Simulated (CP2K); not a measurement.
# C2H6BFO (SMILES COB(C)F): B3LYP/6-31G(d) (spherical functions)

What is the energy change on altering one bond length of C2H6BFO at B3LYP/6-31G* (spherical functions)? 

Program for the calculation: CP2K 2026.2.

7 further runs of the same task are left out: 3 that didn't finish, 4 set aside as unsound or not needed. Runs told in other sessions of the task aren't counted.

## 1. The structure to begin with

C2H6BFO has 11 atoms, charge 0, and is taken as a singlet. SMILES: `COB(C)F`. The coordinates come from a PBE0-D4/def2-TZVP relaxation. This is one conformer, not always the lowest.

Bond lengths: C1–O2 1.408 Å, O2–B3 1.348 Å, B3–C4 1.569 Å, B3–F5 1.335 Å, C1–H6 1.092 Å, C1–H7 1.092 Å, C1–H8 1.093 Å, C4–H9 1.094 Å, C4–H10 1.090 Å, C4–H11 1.094 Å. Some angles: C1–O2–B3 123.8°, O2–B3–C4 126.0°, O2–B3–F5 114.4°, C4–B3–F5 119.6°, O2–C1–H6 109.0°, O2–C1–H7 108.9°, O2–C1–H8 112.4°, B3–C4–H9 111.5°, B3–C4–H10 111.3°, B3–C4–H11 111.4°.

## 2. A single-point energy at B3LYP/6-31G(d) (spherical functions)

File calc.inp:

```
&GLOBAL
  PROJECT calc
  RUN_TYPE ENERGY
  PRINT_LEVEL MEDIUM
&END

&FORCE_EVAL
  METHOD QS
  &DFT
    BASIS_SET_FILE_NAME ./6_31gs.basis
    POTENTIAL_FILE_NAME POTENTIAL
    CHARGE 0
    MULTIPLICITY 1
    &QS
      METHOD GAPW
      EPS_DEFAULT 1.0E-10
    &END
    &MGRID
      CUTOFF 280
      REL_CUTOFF 50
      NGRIDS 4
    &END
    &POISSON
      PERIODIC NONE
      POISSON_SOLVER MULTIPOLE
    &END
    &SCF
      SCF_GUESS ATOMIC
      EPS_SCF 1.0E-07
      MAX_SCF 80
      ADDED_MOS 3
      &DIAGONALIZATION
        ALGORITHM STANDARD
      &END
      &MIXING
        METHOD DIRECT_P_MIXING
        ALPHA 0.4
      &END
    &END
    &XC
      &XC_FUNCTIONAL
        &HYB_GGA_XC_B3LYP
        &END
      &END
      &HF
        FRACTION 0.2
        &SCREENING
          EPS_SCHWARZ 1.0E-10
          SCREEN_ON_INITIAL_P F
        &END
        &INTERACTION_POTENTIAL
          POTENTIAL_TYPE COULOMB
        &END
        &MEMORY
          MAX_MEMORY 1050
        &END
      &END
    &END
    &PRINT
      &MOMENTS
        PERIODIC F
        REFERENCE COM
        MAX_MOMENT 1
      &END
      &MO ON
        ENERGIES T
        OCCUPATION_NUMBERS T
        NDIGITS 6
        &EACH
          QS_SCF 0
        &END
        ADD_LAST NUMERIC
      &END
      &LOWDIN ON
      &END
      &HIRSHFELD OFF
      &END
    &END
  &END
  &SUBSYS
    &CELL
      ABC [angstrom] 11.2 9.9 9.6
      PERIODIC NONE
    &END
    &COORD
      C     -1.364400     0.711100     0.538500
      O     -0.241000     1.227800    -0.135300
      B      0.818600     0.482700    -0.508900
      C      0.993200    -1.057900    -0.270600
      F      1.779200     1.165200    -1.136000
      H     -1.458500     1.207100     1.506900
      H     -2.259100     0.924300    -0.050000
      H     -1.294000    -0.367700     0.698100
      H      0.947600    -1.307000     0.794000
      H      1.947400    -1.412800    -0.660100
      H      0.196300    -1.629800    -0.756000
    &END
    &TOPOLOGY
      &CENTER_COORDINATES
      &END
    &END
    &KIND C
      BASIS_SET 6-31Gs
      POTENTIAL ALL
      LEBEDEV_GRID 194
      RADIAL_GRID 100
    &END
    &KIND O
      BASIS_SET 6-31Gs
      POTENTIAL ALL
      LEBEDEV_GRID 194
      RADIAL_GRID 100
    &END
    &KIND B
      BASIS_SET 6-31Gs
      POTENTIAL ALL
      LEBEDEV_GRID 194
      RADIAL_GRID 100
    &END
    &KIND F
      BASIS_SET 6-31Gs
      POTENTIAL ALL
      LEBEDEV_GRID 194
      RADIAL_GRID 100
    &END
    &KIND H
      BASIS_SET 6-31Gs
      POTENTIAL ALL
      LEBEDEV_GRID 194
      RADIAL_GRID 100
    &END
  &END
&END
```

The run is started by

```
$ OMP_NUM_THREADS=1 cp2k.psmp -i calc.inp > calc.out 2>&1
```

The log of the run:

```text
CP2K| version string:                                       CP2K version 2026.2
[...]
 GLOBAL| Method name                                                        CP2K
[...]
 GLOBAL| Run type                                                         ENERGY
[...]
 DFT| Spin restricted Kohn-Sham (RKS) calculation                            RKS
 DFT| Multiplicity                                                             1
[...]
 DFT| Charge                                                                   0
[...]
 FUNCTIONAL| HYB_GGA_XC_B3LYP:
[...]
 QS| Method:                                                                GAPW
[...]
 QS| Density cutoff [a.u.]:                                                140.0
[...]
 QS| Relative density cutoff [a.u.]:                                        25.0
[...]
                             - Atoms:                                         11
[...]
                             - Spherical basis functions:                     82
[...]
 Number of electrons:                                                         40
[...]
     1 P_Mix/Diag. 0.40E+00    4.4     0.85652134      -280.5446663890 -2.81E+02
[...]
    14 DIIS/Diag.  0.21E-06    1.2     0.00000008      -279.8513713779 -9.66E-13
  *** SCF run converged in    14 steps ***
[...]
  Overlap energy of the core charge distribution:               0.00001502916547
  Self energy of the core charge distribution:               -260.41418471279241
  Core Hamiltonian energy:                                    -28.76647889380225
  Hartree energy:                                              74.75650253500125
  Exchange-correlation energy:                                -11.70892801198331
  Hartree-Fock Exchange energy:                                -6.96283905369125
[...]
                     Mulliken Population Analysis
 #  Atom  Element  Kind  Atomic population                           Net charge
       1     C        1          6.211062                             -0.211062
       2     O        2          8.367367                             -0.367367
       3     B        3          4.457559                              0.542441
       4     C        1          6.649620                             -0.649620
       5     F        4          9.262315                             -0.262315
       6     H        5          0.842091                              0.157909
       7     H        5          0.841593                              0.158407
       8     H        5          0.854224                              0.145776
       9     H        5          0.840449                              0.159551
      10     H        5          0.833848                              0.166152
      11     H        5          0.839872                              0.160128
 # Total charge                             40.000000                  0.000000
[...]
  Dipole moment [Debye]
    X= -0.1682949E+01 Y= -0.1639109E+01 Z=  0.1193570E+01  Total=      2.6350719
 ENERGY| Total FORCE_EVAL ( QS ) energy [hartree]           -279.851371377940723
[...]
```

It took 22 s on 1 thread of Arm Neoverse V2, shared host; peak memory 0.62 GiB.

## 3. The distorted shape

File gas.inp:

```
&GLOBAL
  PROJECT_NAME gas
  RUN_TYPE ENERGY
  PRINT_LEVEL MEDIUM
&END

&FORCE_EVAL
  METHOD QUICKSTEP
  &DFT
    BASIS_SET_FILE_NAME ./6_31gs.basis
    POTENTIAL_FILE_NAME POTENTIAL
    &QS
      METHOD GAPW
      EPS_DEFAULT 1.0E-10
    &END
    ! plane-wave cutoff in Ry
    &MGRID
      CUTOFF 280
      REL_CUTOFF 50
      NGRIDS 4
    &END
    &POISSON
      PERIODIC NONE
      POISSON_SOLVER MULTIPOLE
    &END
    ! SCF settings
    &SCF
      SCF_GUESS ATOMIC
      EPS_SCF 1.0E-06
      MAX_SCF 30
      &OT
        MINIMIZER CG
        PRECONDITIONER FULL_ALL
      &END
      &OUTER_SCF
        EPS_SCF 1.0E-06
        MAX_SCF 10
      &END
    &END
    ! functional
    &XC
      &XC_FUNCTIONAL
        &HYB_GGA_XC_B3LYP
        &END
      &END
      ! exact exchange
      &HF
        FRACTION 0.2
        &SCREENING
          EPS_SCHWARZ 1.0E-10
        &END
        &MEMORY
          MAX_MEMORY 1050
        &END
      &END
    &END
    &PRINT
      &MOMENTS
        PERIODIC F
        REFERENCE COM
        MAX_MOMENT 1
      &END
      &MO_CUBES
        NLUMO 1
        NHOMO -1
        WRITE_CUBE F
      &END
      &LOWDIN ON
      &END
      &HIRSHFELD OFF
      &END
    &END
  &END
  &SUBSYS
    ! vacuum box
    &CELL
      ABC 12.1 10.5 9.9
      PERIODIC NONE
    &END
    &COORD
      UNIT bohr
      C     -4.1802745     2.4702481     1.5824359
      O     -2.0573562     3.4466696     0.3091384
      B      1.5469298     0.9121708    -0.9616816
      C      1.8768760    -1.9991413    -0.5113599
      F      3.3622007     2.2019089    -2.1467289
      H     -4.3580977     3.4075523     3.4124466
      H     -5.8710125     2.8731377     0.4703320
      H     -4.0472378     0.4316116     1.8840362
      H      1.7907045    -2.4698720     1.5004425
      H      3.6800527    -2.6698051    -1.2474082
      H      0.3709532    -3.0798756    -1.4286330
    &END
    &TOPOLOGY
      &CENTER_COORDINATES
      &END
    &END
    &KIND C
      BASIS_SET 6-31Gs
      POTENTIAL ALL
      LEBEDEV_GRID 194
      RADIAL_GRID 100
    &END
    &KIND O
      BASIS_SET 6-31Gs
      POTENTIAL ALL
      LEBEDEV_GRID 194
      RADIAL_GRID 100
    &END
    &KIND B
      BASIS_SET 6-31Gs
      POTENTIAL ALL
      LEBEDEV_GRID 194
      RADIAL_GRID 100
    &END
    &KIND F
      BASIS_SET 6-31Gs
      POTENTIAL ALL
      LEBEDEV_GRID 194
      RADIAL_GRID 100
    &END
    &KIND H
      BASIS_SET 6-31Gs
      POTENTIAL ALL
      LEBEDEV_GRID 194
      RADIAL_GRID 100
    &END
  &END
&END
```

The run is started by

```
$ OMP_NUM_THREADS=1 cp2k.psmp -i gas.inp -o gas.out
```

The log of the run, cut to the lines that bear on the results:

```text
CP2K| version string:                                       CP2K version 2026.2
[...]
 GLOBAL| Method name                                                        CP2K
[...]
 GLOBAL| Run type                                                         ENERGY
[...]
 DFT| Spin restricted Kohn-Sham (RKS) calculation                            RKS
 DFT| Multiplicity                                                             1
[...]
 DFT| Charge                                                                   0
[...]
 FUNCTIONAL| HYB_GGA_XC_B3LYP:
[...]
 QS| Method:                                                                GAPW
[...]
 QS| Density cutoff [a.u.]:                                                140.0
[...]
 QS| Relative density cutoff [a.u.]:                                        25.0
[...]
                             - Atoms:                                         11
[...]
                             - Spherical basis functions:                     82
[...]
 Number of electrons:                                                         40
[...]
     1 OT CG       0.15E+00    4.2     0.21321016      -270.2633130936 -2.70E+02
[...]
     4 OT CG       0.13E+00    1.4     0.00000042      -279.6707407591 -1.60E-10
  *** SCF run converged in     4 steps ***
[...]
  Overlap energy of the core charge distribution:               0.00000967458616
  Self energy of the core charge distribution:               -260.41418471279241
  Core Hamiltonian energy:                                    -29.42026679833052
  Hartree energy:                                              75.50017678255546
  Exchange-correlation energy:                                -11.54757028745246
  Hartree-Fock Exchange energy:                                -6.90423812828822
[...]
                     Mulliken Population Analysis
 #  Atom  Element  Kind  Atomic population                           Net charge
       1     C        1          6.153359                             -0.153359
       2     O        2          8.530382                             -0.530382
       3     B        3          4.424855                              0.575145
       4     C        1          6.637215                             -0.637215
[...]
 HOMO - LUMO gap [eV] :    3.532254
 ENERGY| Total FORCE_EVAL ( QS ) energy [hartree]           -279.670740759112959
[...]
```

Wall time 79 s (1 thread of Arm Neoverse V2, shared host); peak memory 0.66 GiB.

## 4. Results

Level: B3LYP/6-31G* (spherical functions).

| quantity | value |
| --- | --- |
| first shape: total energy | -279.85137 Eh |
| first shape: dipole moment | 2.64 D |
| first shape: HOMO energy | -8.42 eV |
| first shape: LUMO energy | 1.27 eV |
| first shape: HOMO–LUMO gap | 9.69 eV |
| distorted shape: total energy | -279.67074 Eh |
| distorted shape: dipole moment | 4.04 D |
| distorted shape: HOMO energy | -5.58 eV |
| distorted shape: LUMO energy | -2.05 eV |
| distorted shape: HOMO–LUMO gap | 3.53 eV |
| energy change with the O2–B3 bond stretched from 1.348 to 2.427 Å | 4.915 eV |

In words: With the O2–B3 bond stretched from 1.348 to 2.427 Å the energy rises by 4.92 eV (474 kJ/mol). The first shape isn't relaxed at this level, so the change isn't measured from a minimum. A restricted reference can't describe the breaking bond well at this length.
